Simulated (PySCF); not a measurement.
# CH₅F₂PSi: core binding energies at several levels of theory

How much do the core binding energies of CH₅F₂PSi (`FC(F)[SiH2]P`) depend on the level of theory, and what does each level cost?

The runs use PySCF 2.14.0, with density-fitted response routines of our own; the level of theory stands in each step. All values are computed, except where a source is named. Atoms count from 0, in the outputs and in this text.

## Step 1: Starting geometry

10 atoms, charge 0, multiplicity 1; geometry from: GFN2-xTB. The atoms were then displaced at random by about 0.01 Å, so the start is not that level's minimum.

Bonds of the start (Å): F0–C1 1.38, C1–F2 1.36, C1–Si3 1.97, Si3–P4 2.20, C1–H5 1.10, Si3–H6 1.46, Si3–H7 1.47, P4–H8 1.36, P4–H9 1.39.

## Step 2: Optimising the geometry at PBE0-D3(BJ)/def2-SVP

What the job is given:

```
{"job": {"xc": "PBE0", "basis": "def2-SVP", "d3": "d3bj", "grid": 1, "shake": 0.01, "kind": "geom"}, "charge": 0, "multiplicity": 1}
F     -1.007290    -1.572720    -0.863250
C     -1.388180    -0.476040    -0.109430
F     -1.668290    -0.961670     1.126010
Si     0.108340     0.806350    -0.028240
P      1.792620    -0.366800     0.767190
H     -2.334560    -0.089170    -0.514260
H      0.163800     1.357950    -1.380360
H     -0.345500     1.834530     0.918470
H      1.975250    -1.119570    -0.348310
H      2.754260     0.566200     0.411140
```

Started as:

```
$ OMP_NUM_THREADS=1 python probes_run.py task.json out
```

The driver reads the jobs from task.json and runs them one after another.

The log of the run:

```text
step   0  E = -870.75791194  max force = 0.037064
step   1  E = -870.76355602  max force = 0.005973
step   2  E = -870.76432367  max force = 0.002161
step   3  E = -870.76456100  max force = 0.001550
step   4  E = -870.76460806  max force = 0.000748
step   5  E = -870.76461649  max force = 0.000266
optimisation converged
```

Run time: 33 s. Hardware: 1 thread of Arm Neoverse N1, shared host; peak memory 0.42 GiB.

The steps of the relaxation:

| step | energy from step 0 (eV) | largest force component (eV/Å) |
| --- | --- | --- |
| 0 | 0.0000 | 1.9059 |
| 1 | -0.1536 | 0.3071 |
| 2 | -0.1745 | 0.1111 |
| 3 | -0.1809 | 0.0797 |
| 4 | -0.1822 | 0.0385 |
| 5 | -0.1824 | 0.0137 |

Close pairs (by a distance rule), those that changed most:

| bond | before (Å) | after (Å) | change (Å) |
| --- | --- | --- | --- |
| P4–H8 | 1.358 | 1.429 | +0.071 |
| Si3–P4 | 2.201 | 2.259 | +0.057 |
| C1–Si3 | 1.972 | 1.926 | -0.047 |
| P4–H9 | 1.386 | 1.430 | +0.044 |
| Si3–H6 | 1.461 | 1.494 | +0.033 |
| Si3–H7 | 1.469 | 1.492 | +0.023 |
| F0–C1 | 1.384 | 1.362 | -0.022 |
| C1–H5 | 1.100 | 1.106 | +0.007 |

The next job starts from the end point, and lists it.

| at the end point | value |
| --- | --- |
| point group (found at 0.08 Å tolerance) | C1 |
| rotational constants (GHz, main isotopes) | 4.358, 1.757, 1.673 |
| dipole moment (D) | 2.17 |

## Step 3: Core-electron binding energies: SCAN, X2C

What the job is given:

```
{"job": {"kind": "xps"}, "charge": 0, "multiplicity": 1}
F     -0.822101    -1.612648    -0.981984
C     -1.330893    -0.645456    -0.169067
F     -1.579091    -1.202475     1.043599
Si    -0.036121     0.768961     0.010451
P      1.821630    -0.174070     0.882625
H     -2.298637    -0.324319    -0.598717
H      0.147194     1.387699    -1.337095
H     -0.581540     1.786995     0.955302
H      2.074544    -0.922387    -0.308349
H      2.653385     0.917453     0.479927
```

Level: delta-SCF UKS SCAN, pcX-2 on the ionised atom, pcseg-1 elsewhere, spin-free X2C.

The log of the run:

```text
ground state, core basis on atom 0 (F), 134 functions
  cycle   1  E = -872.97760154  |g| = 6.53e-01
  cycle   2  E = -872.83615710  |g| = 1.17e+00
  cycle   3  E = -873.04383701  |g| = 6.48e-02
  cycle   4  E = -873.04444093  |g| = 3.90e-02
  cycle   5  E = -873.04475516  |g| = 1.20e-02
  cycle   6  E = -873.04477824  |g| = 3.94e-03
  cycle   7  E = -873.04478316  |g| = 8.41e-04
  cycle   8  E = -873.04478176  |g| = 1.77e-04
  E(ground) = -873.09436829 Eh
hole in F 1s of atom 0
  cycle   1  E = -846.67441130  |g| = 2.58e+00
  cycle   2  E = -844.98063723  |g| = 2.55e+00
  cycle   3  E = -846.76423732  |g| = 1.10e+00
  cycle   4  E = -847.52845620  |g| = 3.24e-01
  cycle   5  E = -847.55222297  |g| = 1.94e-01
  cycle   6  E = -847.56356518  |g| = 7.94e-02
  cycle   7  E = -847.56577011  |g| = 7.76e-03
  cycle   8  E = -847.56580136  |g| = 3.96e-03
  cycle   9  E = -847.56581067  |g| = 6.37e-04
  cycle  10  E = -847.56581198  |g| = 3.30e-04
  E(ion) = -847.62173295 Eh   <S^2> = 0.7573   hole on atom = 1.000   binding energy = 693.146 eV
ground state, core basis on atom 1 (C), 134 functions
  cycle   1  E = -873.00700186  |g| = 9.38e-02
  cycle   2  E = -873.00511798  |g| = 1.32e-01
  cycle   3  E = -873.00779396  |g| = 2.10e-02
  cycle   4  E = -873.00785863  |g| = 7.87e-03
  cycle   5  E = -873.00786961  |g| = 1.30e-03
  cycle   6  E = -873.00786955  |g| = 3.71e-04
  E(ground) = -873.05484200 Eh
hole in C 1s of atom 1
  cycle   1  E = -861.60727351  |g| = 1.50e+00
  cycle   2  E = -855.52452010  |g| = 3.27e+00
  cycle   3  E = -861.81067286  |g| = 8.51e-01
  cycle   4  E = -862.06531339  |g| = 5.35e-01
  cycle   5  E = -862.15306807  |g| = 1.66e-01
  cycle   6  E = -862.16214424  |g| = 4.58e-02
  cycle   7  E = -862.16350481  |g| = 1.25e-02
  cycle   8  E = -862.16362621  |g| = 4.91e-03
  cycle   9  E = -862.16363878  |g| = 3.22e-03
  cycle  10  E = -862.16364240  |g| = 1.41e-03
  cycle  11  E = -862.16364461  |g| = 4.78e-04
  E(ion) = -862.21247375 Eh   <S^2> = 0.7718   hole on atom = 1.000   binding energy = 295.036 eV
ground state, core basis on atom 3 (Si), 145 functions
  cycle   1  E = -873.09354411  |g| = 2.86e-01
  cycle   2  E = -873.09362717  |g| = 2.98e-02
  cycle   3  E = -873.09362473  |g| = 2.14e-02
  cycle   4  E = -873.09368099  |g| = 6.70e-03
  cycle   5  E = -873.09369113  |g| = 1.37e-03
  cycle   6  E = -873.09369031  |g| = 1.40e-04
  E(ground) = -873.09943005 Eh
hole in Si 1s of atom 3
  cycle   1  E = -804.14767306  |g| = 4.35e+00
  cycle   2  E = -804.01529069  |g| = 2.24e+00
  cycle   3  E = -804.58857841  |g| = 9.73e-01
  cycle   4  E = -805.13569594  |g| = 3.90e-01
  cycle   5  E = -805.20665453  |g| = 1.53e-01
  cycle   6  E = -805.21418669  |g| = 5.31e-02
  cycle   7  E = -805.21544734  |g| = 1.38e-02
  cycle   8  E = -805.21557030  |g| = 5.48e-03
  cycle   9  E = -805.21558608  |g| = 2.12e-03
  cycle  10  E = -805.21558803  |g| = 8.33e-04
  cycle  11  E = -805.21558914  |g| = 2.92e-04
  E(ion) = -805.23024169 Eh   <S^2> = 0.7528   hole on atom = 1.000   binding energy = 1846.815 eV
hole in Si 2p of atom 3
  cycle   1  E = -868.80543942  |g| = 1.24e+00
  cycle   2  E = -868.48273304  |g| = 1.25e+00
  cycle   3  E = -869.04458804  |g| = 3.84e-01
  cycle   4  E = -869.13015781  |g| = 1.33e-01
  cycle   5  E = -869.13552470  |g| = 6.32e-02
  cycle   6  E = -869.13740133  |g| = 1.17e-02
  cycle   7  E = -869.13747457  |g| = 4.17e-03
  cycle   8  E = -869.13748404  |g| = 1.73e-03
  cycle   9  E = -869.13748763  |g| = 7.21e-04
  cycle  10  E = -869.13748670  |g| = 4.12e-04
  E(ion) = -869.15516170 Eh   <S^2> = 0.7535   hole on atom = 1.002   binding energy = 107.329 eV
  2p3/2 = 107.112 eV   2p1/2 = 107.735 eV
ground state, core basis on atom 4 (P), 145 functions
  cycle   1  E = -873.11270024  |g| = 3.40e-01
  cycle   2  E = -873.11250690  |g| = 4.33e-02
  cycle   3  E = -873.11206278  |g| = 5.81e-02
  cycle   4  E = -873.11318897  |g| = 4.92e-03
  cycle   5  E = -873.11319118  |g| = 3.31e-03
  cycle   6  E = -873.11319334  |g| = 2.81e-04
  E(ground) = -873.13038673 Eh
hole in P 1s of atom 4
  cycle   1  E = -792.94665330  |g| = 4.72e+00
  cycle   2  E = -791.75824194  |g| = 2.44e+00
  cycle   3  E = -786.23184859  |g| = 3.05e+00
  cycle   4  E = -793.94414684  |g| = 5.27e-01
  cycle   5  E = -794.02719529  |g| = 3.69e-01
  cycle   6  E = -794.09304954  |g| = 8.46e-02
  cycle   7  E = -794.09448624  |g| = 5.50e-02
  cycle   8  E = -794.09563573  |g| = 6.04e-03
  cycle   9  E = -794.09564884  |g| = 3.36e-03
  cycle  10  E = -794.09565390  |g| = 1.58e-03
  cycle  11  E = -794.09565400  |g| = 3.96e-04
  E(ion) = -794.11367750 Eh   <S^2> = 0.7519   hole on atom = 1.000   binding energy = 2150.154 eV
hole in P 2p of atom 4
  cycle   1  E = -867.68424257  |g| = 1.38e+00
  cycle   2  E = -866.93210849  |g| = 1.49e+00
  cycle   3  E = -867.92340258  |g| = 4.80e-01
  cycle   4  E = -868.06758244  |g| = 1.12e-01
  cycle   5  E = -868.07042124  |g| = 6.68e-02
  cycle   6  E = -868.07231788  |g| = 3.11e-02
  cycle   7  E = -868.07260076  |g| = 1.16e-02
  cycle   8  E = -868.07265750  |g| = 2.55e-03
  cycle   9  E = -868.07266313  |g| = 1.11e-03
  cycle  10  E = -868.07266342  |g| = 4.58e-04
  E(ion) = -868.10157913 Eh   <S^2> = 0.7538   hole on atom = 1.002   binding energy = 136.841 eV
  2p3/2 = 136.605 eV   2p1/2 = 137.495 eV
```

Wall time 40 s (1 thread of Arm Neoverse N1, shared host); peak memory 0.47 GiB.

The holes in one table. −ε is the ground-state orbital energy:

| hole | stands for | environment | ΔSCF (eV; 2p as the shell's mean) | −ε (eV) | ⟨S²⟩ |
| --- | --- | --- | --- | --- | --- |
| F1s on F0 | F0, F2 | fluorine of a CF2 group | 693.15 | 667.2 | 0.757 |
| C1s on C1 | C1 | sp3 CH bonded to 2 F and Si | 295.04 | 277.9 | 0.772 |
| Si1s on Si3 | Si3 | silicon bonded to C, P, 2 H | 1846.81 | 1793.9 | 0.753 |
| Si2p on Si3 | Si3 | silicon bonded to C, P, 2 H | 107.32 | 96.8 | 0.754 |
| P1s on P4 | P4 | phosphorus bonded to Si, 2 H | 2150.15 | 2092.9 | 0.752 |
| P2p on P4 | P4 | phosphorus bonded to Si, 2 H | 136.90 | 125.9 | 0.754 |

Each hole run stands for the others of its class of like atoms.

With the spin-orbit splitting: Si3 2p3/2 107.11, 2p1/2 107.74 eV; P4 2p3/2 136.60, 2p1/2 137.50 eV. The table gives each 2p level as the mean over the whole 2p shell (two parts 2p3/2, one part 2p1/2), which differs a little from the single hole in the log.

## Step 4: Core holes by ΔSCF: B3LYP, X2C

The job, as its differences from that of step 3:

```diff
@@ -1,2 +1,2 @@
-{"job": {"kind": "xps"}, "charge": 0, "multiplicity": 1}
+{"job": {"kind": "xps", "xc": "B3LYP"}, "charge": 0, "multiplicity": 1}
 F     -0.822101    -1.612648    -0.981984
```

Method: delta-SCF UKS B3LYP, pcX-2 on the ionised atom, pcseg-1 elsewhere, spin-free X2C.

The log of the run:

```text
ground state, core basis on atom 0 (F), 134 functions
  cycle   1  E = -873.07460911  |g| = 6.51e-01
  cycle   2  E = -872.97147845  |g| = 1.06e+00
  cycle   3  E = -873.14387135  |g| = 3.99e-02
  cycle   4  E = -873.14408782  |g| = 2.30e-02
  cycle   5  E = -873.14418880  |g| = 8.01e-03
  cycle   6  E = -873.14419859  |g| = 1.80e-03
  cycle   7  E = -873.14419976  |g| = 2.36e-04
  E(ground) = -873.14384245 Eh
hole in F 1s of atom 0
  cycle   1  E = -846.78440331  |g| = 2.60e+00
  cycle   2  E = -845.87808672  |g| = 2.46e+00
  cycle   3  E = -847.36688745  |g| = 7.44e-01
  cycle   4  E = -847.63389271  |g| = 3.54e-01
  cycle   5  E = -847.67806445  |g| = 1.38e-01
  cycle   6  E = -847.68367829  |g| = 4.01e-02
  cycle   7  E = -847.68423761  |g| = 4.06e-03
  cycle   8  E = -847.68424961  |g| = 1.51e-03
  cycle   9  E = -847.68425196  |g| = 3.07e-04
  E(ion) = -847.68377417 Eh   <S^2> = 0.7549   hole on atom = 1.000   binding energy = 692.804 eV
ground state, core basis on atom 1 (C), 134 functions
  cycle   1  E = -873.10035256  |g| = 7.25e-02
  cycle   2  E = -873.09947957  |g| = 9.50e-02
  cycle   3  E = -873.10094063  |g| = 1.04e-02
  cycle   4  E = -873.10095717  |g| = 2.39e-03
  cycle   5  E = -873.10095686  |g| = 4.74e-04
  E(ground) = -873.10046777 Eh
hole in C 1s of atom 1
  cycle   1  E = -861.70673346  |g| = 1.50e+00
  cycle   2  E = -857.79084253  |g| = 2.95e+00
  cycle   3  E = -862.07159561  |g| = 5.74e-01
  cycle   4  E = -862.21750584  |g| = 3.38e-01
  cycle   5  E = -862.25310044  |g| = 1.19e-01
  cycle   6  E = -862.25754736  |g| = 2.50e-02
  cycle   7  E = -862.25787879  |g| = 6.29e-03
  cycle   8  E = -862.25791131  |g| = 2.18e-03
  cycle   9  E = -862.25791400  |g| = 1.37e-03
  cycle  10  E = -862.25791433  |g| = 6.80e-04
  cycle  11  E = -862.25791480  |g| = 2.00e-04
  E(ion) = -862.25751143 Eh   <S^2> = 0.7619   hole on atom = 1.000   binding energy = 295.052 eV
ground state, core basis on atom 3 (Si), 145 functions
  cycle   1  E = -873.15953629  |g| = 1.64e-01
  cycle   2  E = -873.15958127  |g| = 3.86e-02
  cycle   3  E = -873.15961355  |g| = 2.86e-02
  cycle   4  E = -873.15976028  |g| = 7.09e-03
  cycle   5  E = -873.15976836  |g| = 1.14e-03
  cycle   6  E = -873.15976966  |g| = 9.56e-05
  E(ground) = -873.15921936 Eh
hole in Si 1s of atom 3
  cycle   1  E = -804.25230825  |g| = 4.39e+00
  cycle   2  E = -804.39995331  |g| = 2.11e+00
  cycle   3  E = -804.98426628  |g| = 7.65e-01
  cycle   4  E = -805.28855203  |g| = 3.07e-01
  cycle   5  E = -805.33743722  |g| = 9.80e-02
  cycle   6  E = -805.34052373  |g| = 2.72e-02
  cycle   7  E = -805.34084918  |g| = 5.90e-03
  cycle   8  E = -805.34086980  |g| = 1.30e-03
  cycle   9  E = -805.34087167  |g| = 3.57e-04
  E(ion) = -805.34029605 Eh   <S^2> = 0.7520   hole on atom = 1.000   binding energy = 1845.447 eV
hole in Si 2p of atom 3
  cycle   1  E = -868.88006798  |g| = 1.23e+00
  cycle   2  E = -868.75527180  |g| = 1.11e+00
  cycle   3  E = -869.17659379  |g| = 2.57e-01
  cycle   4  E = -869.21408558  |g| = 9.53e-02
  cycle   5  E = -869.21701439  |g| = 4.16e-02
  cycle   6  E = -869.21777651  |g| = 5.26e-03
  cycle   7  E = -869.21779205  |g| = 1.38e-03
  cycle   8  E = -869.21779340  |g| = 5.21e-04
  cycle   9  E = -869.21779257  |g| = 2.15e-04
  E(ion) = -869.21722145 Eh   <S^2> = 0.7534   hole on atom = 1.002   binding energy = 107.267 eV
  2p3/2 = 107.049 eV   2p1/2 = 107.667 eV
ground state, core basis on atom 4 (P), 145 functions
  cycle   1  E = -873.18784674  |g| = 1.92e-01
  cycle   2  E = -873.18797006  |g| = 3.32e-02
  cycle   3  E = -873.18801435  |g| = 1.85e-02
  cycle   4  E = -873.18807190  |g| = 4.99e-03
  cycle   5  E = -873.18807777  |g| = 1.06e-03
  cycle   6  E = -873.18807715  |g| = 1.21e-04
  E(ground) = -873.18759430 Eh
hole in P 1s of atom 4
  cycle   1  E = -793.09310072  |g| = 4.76e+00
  cycle   2  E = -793.42531053  |g| = 2.08e+00
  cycle   3  E = -793.98316828  |g| = 6.77e-01
  cycle   4  E = -794.20355625  |g| = 2.29e-01
  cycle   5  E = -794.23403731  |g| = 6.10e-02
  cycle   6  E = -794.23522677  |g| = 2.20e-02
  cycle   7  E = -794.23537825  |g| = 4.45e-03
  cycle   8  E = -794.23538612  |g| = 8.97e-04
  cycle   9  E = -794.23538637  |g| = 5.28e-04
  cycle  10  E = -794.23538643  |g| = 1.08e-04
  E(ion) = -794.23486920 Eh   <S^2> = 0.7518   hole on atom = 1.000   binding energy = 2148.413 eV
hole in P 2p of atom 4
  cycle   1  E = -867.78492118  |g| = 1.37e+00
  cycle   2  E = -867.77708364  |g| = 1.09e+00
  cycle   3  E = -868.14810767  |g| = 1.62e-01
  cycle   4  E = -868.16302093  |g| = 6.84e-02
  cycle   5  E = -868.16525416  |g| = 2.87e-02
  cycle   6  E = -868.16555402  |g| = 4.36e-03
  cycle   7  E = -868.16556223  |g| = 8.75e-04
  cycle   8  E = -868.16556307  |g| = 5.41e-04
  cycle   9  E = -868.16556245  |g| = 1.73e-04
  E(ion) = -868.16508508 Eh   <S^2> = 0.7524   hole on atom = 1.002   binding energy = 136.669 eV
  2p3/2 = 136.433 eV   2p1/2 = 137.317 eV
```

Run time: 51 s. Hardware: 1 thread of Arm Neoverse N1, shared host; peak memory 0.53 GiB.

The holes in one table. −ε is the ground-state orbital energy:

| hole | stands for | environment | ΔSCF (eV; 2p as the shell's mean) | −ε (eV) | ⟨S²⟩ |
| --- | --- | --- | --- | --- | --- |
| F1s on F0 | F0, F2 | fluorine of a CF2 group | 692.80 | 672.6 | 0.755 |
| C1s on C1 | C1 | sp3 CH bonded to 2 F and Si | 295.05 | 281.2 | 0.762 |
| Si1s on Si3 | Si3 | silicon bonded to C, P, 2 H | 1845.45 | 1803.4 | 0.752 |
| Si2p on Si3 | Si3 | silicon bonded to C, P, 2 H | 107.25 | 99.3 | 0.753 |
| P1s on P4 | P4 | phosphorus bonded to Si, 2 H | 2148.41 | 2102.4 | 0.752 |
| P2p on P4 | P4 | phosphorus bonded to Si, 2 H | 136.73 | 128.1 | 0.752 |

Each hole run stands for the others of its class of like atoms.

With the spin-orbit splitting: Si3 2p3/2 107.05, 2p1/2 107.67 eV; P4 2p3/2 136.43, 2p1/2 137.32 eV. The table gives each 2p level as the mean over the whole 2p shell (two parts 2p3/2, one part 2p1/2), which differs a little from the single hole in the log.

## Step 5: Core-electron binding energies: PBE0, X2C

The job, as its differences from that of step 4:

```diff
@@ -1,2 +1,2 @@
-{"job": {"kind": "xps", "xc": "B3LYP"}, "charge": 0, "multiplicity": 1}
+{"job": {"kind": "xps", "xc": "PBE0"}, "charge": 0, "multiplicity": 1}
 F     -0.822101    -1.612648    -0.981984
```

Level: delta-SCF UKS PBE0, pcX-2 on the ionised atom, pcseg-1 elsewhere, spin-free X2C.

The log of the run:

```text
ground state, core basis on atom 0 (F), 134 functions
  cycle   1  E = -872.54042376  |g| = 6.17e-01
  cycle   2  E = -872.46810357  |g| = 9.33e-01
  cycle   3  E = -872.60528416  |g| = 3.49e-02
  cycle   4  E = -872.60546535  |g| = 1.75e-02
  cycle   5  E = -872.60552589  |g| = 6.95e-03
  cycle   6  E = -872.60553372  |g| = 1.50e-03
  cycle   7  E = -872.60553495  |g| = 2.25e-04
  E(ground) = -872.60519840 Eh
hole in F 1s of atom 0
  cycle   1  E = -846.26341934  |g| = 2.60e+00
  cycle   2  E = -846.15844812  |g| = 2.12e+00
  cycle   3  E = -847.09314173  |g| = 4.32e-01
  cycle   4  E = -847.12743029  |g| = 3.24e-01
  cycle   5  E = -847.16568631  |g| = 4.73e-02
  cycle   6  E = -847.16640008  |g| = 1.56e-02
  cycle   7  E = -847.16651574  |g| = 1.74e-03
  cycle   8  E = -847.16651796  |g| = 6.38e-04
  cycle   9  E = -847.16651899  |g| = 2.35e-04
  E(ion) = -847.16607109 Eh   <S^2> = 0.7556   hole on atom = 1.000   binding energy = 692.234 eV
ground state, core basis on atom 1 (C), 134 functions
  cycle   1  E = -872.56197255  |g| = 9.16e-02
  cycle   2  E = -872.56101101  |g| = 1.05e-01
  cycle   3  E = -872.56276507  |g| = 1.57e-02
  cycle   4  E = -872.56280526  |g| = 2.31e-03
  cycle   5  E = -872.56280681  |g| = 4.01e-04
  E(ground) = -872.56230469 Eh
hole in C 1s of atom 1
  cycle   1  E = -861.18854044  |g| = 1.50e+00
  cycle   2  E = -858.07478150  |g| = 2.64e+00
  cycle   3  E = -861.55929037  |g| = 5.49e-01
  cycle   4  E = -861.71780270  |g| = 2.32e-01
  cycle   5  E = -861.73497218  |g| = 1.08e-01
  cycle   6  E = -861.73870774  |g| = 2.25e-02
  cycle   7  E = -861.73893219  |g| = 6.55e-03
  cycle   8  E = -861.73895959  |g| = 3.36e-03
  cycle   9  E = -861.73896410  |g| = 1.43e-03
  cycle  10  E = -861.73896593  |g| = 5.44e-04
  cycle  11  E = -861.73896649  |g| = 1.76e-04
  E(ion) = -861.73854208 Eh   <S^2> = 0.7663   hole on atom = 1.000   binding energy = 294.530 eV
ground state, core basis on atom 3 (Si), 145 functions
  cycle   1  E = -872.62006829  |g| = 2.08e-01
  cycle   2  E = -872.62010321  |g| = 3.09e-02
  cycle   3  E = -872.62009554  |g| = 2.80e-02
  cycle   4  E = -872.62025271  |g| = 5.00e-03
  cycle   5  E = -872.62025672  |g| = 8.10e-04
  cycle   6  E = -872.62025548  |g| = 7.17e-05
  E(ground) = -872.61969577 Eh
hole in Si 1s of atom 3
  cycle   1  E = -803.74317262  |g| = 4.39e+00
  cycle   2  E = -804.04386857  |g| = 1.96e+00
  cycle   3  E = -804.56654488  |g| = 6.65e-01
  cycle   4  E = -804.79503581  |g| = 2.56e-01
  cycle   5  E = -804.82897595  |g| = 7.67e-02
  cycle   6  E = -804.83090816  |g| = 1.91e-02
  cycle   7  E = -804.83107480  |g| = 4.05e-03
  cycle   8  E = -804.83108483  |g| = 9.44e-04
  cycle   9  E = -804.83108627  |g| = 2.92e-04
  E(ion) = -804.83050401 Eh   <S^2> = 0.7521   hole on atom = 1.000   binding energy = 1844.638 eV
hole in Si 2p of atom 3
  cycle   1  E = -868.35287759  |g| = 1.22e+00
  cycle   2  E = -868.30472943  |g| = 1.01e+00
  cycle   3  E = -868.65699460  |g| = 2.29e-01
  cycle   4  E = -868.68676291  |g| = 8.09e-02
  cycle   5  E = -868.68890053  |g| = 3.43e-02
  cycle   6  E = -868.68941609  |g| = 4.05e-03
  cycle   7  E = -868.68942605  |g| = 1.24e-03
  cycle   8  E = -868.68942719  |g| = 5.29e-04
  cycle   9  E = -868.68942726  |g| = 2.22e-04
  E(ion) = -868.68884593 Eh   <S^2> = 0.7542   hole on atom = 1.002   binding energy = 106.964 eV
  2p3/2 = 106.746 eV   2p1/2 = 107.362 eV
ground state, core basis on atom 4 (P), 145 functions
  cycle   1  E = -872.64891717  |g| = 2.42e-01
  cycle   2  E = -872.64900150  |g| = 2.33e-02
  cycle   3  E = -872.64901493  |g| = 1.45e-02
  cycle   4  E = -872.64904680  |g| = 4.28e-03
  cycle   5  E = -872.64904970  |g| = 6.16e-04
  cycle   6  E = -872.64905077  |g| = 7.71e-05
  E(ground) = -872.64859058 Eh
hole in P 1s of atom 4
  cycle   1  E = -792.58018309  |g| = 4.75e+00
  cycle   2  E = -793.05678196  |g| = 1.94e+00
  cycle   3  E = -793.55213795  |g| = 5.67e-01
  cycle   4  E = -793.70182761  |g| = 1.85e-01
  cycle   5  E = -793.72178617  |g| = 4.68e-02
  cycle   6  E = -793.72249495  |g| = 1.47e-02
  cycle   7  E = -793.72256361  |g| = 2.97e-03
  cycle   8  E = -793.72256856  |g| = 6.29e-04
  cycle   9  E = -793.72256750  |g| = 4.15e-04
  E(ion) = -793.72204170 Eh   <S^2> = 0.7518   hole on atom = 1.000   binding energy = 2147.701 eV
hole in P 2p of atom 4
  cycle   1  E = -867.25488002  |g| = 1.36e+00
  cycle   2  E = -867.31670099  |g| = 9.98e-01
  cycle   3  E = -867.62273201  |g| = 1.37e-01
  cycle   4  E = -867.63341048  |g| = 5.77e-02
  cycle   5  E = -867.63500148  |g| = 2.32e-02
  cycle   6  E = -867.63519450  |g| = 3.42e-03
  cycle   7  E = -867.63519850  |g| = 7.74e-04
  cycle   8  E = -867.63519959  |g| = 4.49e-04
  E(ion) = -867.63470645 Eh   <S^2> = 0.7527   hole on atom = 1.002   binding energy = 136.435 eV
  2p3/2 = 136.197 eV   2p1/2 = 137.078 eV
```

Run time: 49 s. Hardware: 1 thread of Arm Neoverse N1, shared host; peak memory 0.61 GiB.

The holes in one table. −ε is the ground-state orbital energy:

| hole | stands for | environment | ΔSCF (eV; 2p as the shell's mean) | −ε (eV) | ⟨S²⟩ |
| --- | --- | --- | --- | --- | --- |
| F1s on F0 | F0, F2 | fluorine of a CF2 group | 692.23 | 675.0 | 0.756 |
| C1s on C1 | C1 | sp3 CH bonded to 2 F and Si | 294.53 | 282.5 | 0.766 |
| Si1s on Si3 | Si3 | silicon bonded to C, P, 2 H | 1844.64 | 1807.2 | 0.752 |
| Si2p on Si3 | Si3 | silicon bonded to C, P, 2 H | 106.95 | 100.1 | 0.754 |
| P1s on P4 | P4 | phosphorus bonded to Si, 2 H | 2147.70 | 2106.6 | 0.752 |
| P2p on P4 | P4 | phosphorus bonded to Si, 2 H | 136.49 | 129.1 | 0.753 |

Each hole run stands for the others of its class of like atoms.

With the spin-orbit splitting: Si3 2p3/2 106.75, 2p1/2 107.36 eV; P4 2p3/2 136.20, 2p1/2 137.08 eV. The table gives each 2p level as the mean over the whole 2p shell (two parts 2p3/2, one part 2p1/2), which differs a little from the single hole in the log.

(Part 1 of 3 ends here.)
